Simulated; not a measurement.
This script makes vertical energies of changing the electron count of CH₇NOSi₂, SMILES N[Si]1(O)C[SiH2]1 with the program, Python API.

Input file `ch7nosi2.xyz`:
```text
12

N    -0.36690    1.45730    1.28930
Si    0.25990    0.08230    0.70410
O     1.85630    0.27510    0.72240
C    -0.24780   -0.08880   -1.00780
Si   -0.75280   -1.69900   -0.24390
H    -0.40690    2.22420    0.54430
H     0.20750    1.87890    2.01650
H     2.40680    0.08660   -0.08920
H    -1.16580    0.52300   -1.25990
H     0.43280   -0.14350   -1.75770
H    -2.23820   -1.86440   -0.11990
H     0.09220   -2.78680   -0.76410
```

Script `ip_ch7nosi2.py`:
```python
'''Removing and adding an electron on CH7NOSi2 at fixed geometry.'''

import dft as az


def energy_of(molecule, charge=0, unpaired=0):
    calc = molecule.calculation().basis(gaussian='def2-SVPD').functional('cam_b3lyp')
    if charge:
        calc = calc.charge(charge)
    if unpaired:
        calc = calc.spin('collinear', total=unpaired)
    return calc.run().report['free_energy_ev']

geometry = az.Crystal.molecule_from_extxyz('ch7nosi2.xyz')

# delta-SCF style differences, no relaxation
parent = energy_of(geometry, 0, 0)
cation = energy_of(geometry, 1, 1)
print(f'E(N)   = {parent:.5f} eV')
print(f'E(N-1) = {cation:.5f} eV  (1 unpaired)')
print(f'vertical ionisation energy {cation - parent:.3f} eV')
anion = energy_of(geometry, -1, 1)
print(f'E(N+1) = {anion:.5f} eV  (1 unpaired)')
print(f'vertical electron affinity {parent - anion:.3f} eV' + ('' if anion < parent else ' (unbound in this basis)'))
print(f'fundamental gap IP - EA = {cation + anion - 2 * parent:.3f} eV')
```

What does it cost to change the electron count at this fixed geometry?

At this unrelaxed geometry removing an electron costs 8.26 eV and an added one is unbound in this basis (by 0.78 eV).

The run itself:

```console
$ python ip_ch7nosi2.py
E(N)   = -20433.18460 eV
E(N-1) = -20424.92520 eV  (1 unpaired)
vertical ionisation energy 8.259 eV
E(N+1) = -20432.40427 eV  (1 unpaired)
vertical electron affinity -0.780 eV (unbound in this basis)
fundamental gap IP - EA = 9.040 eV
```

Notes:
- These settings explore the input space; basis and method may be short of convergence.
- The geometry is a force-field or estimated start, not a minimum of this method, and the basis set is short of its limit. All parts are taken at fixed geometry, without zero-point energy. At an unrelaxed start these energies can be a whole eV from those at the minimum, and a small affinity can change sign.
- A negative electron affinity means that the anion is unbound here; its size hangs on the basis and tends to about zero as the basis grows, and so does its part in any gap built on it.
- The whole script took 77 s on 1 thread of Arm Neoverse V1 (shared host), peak memory 0.79 GiB.
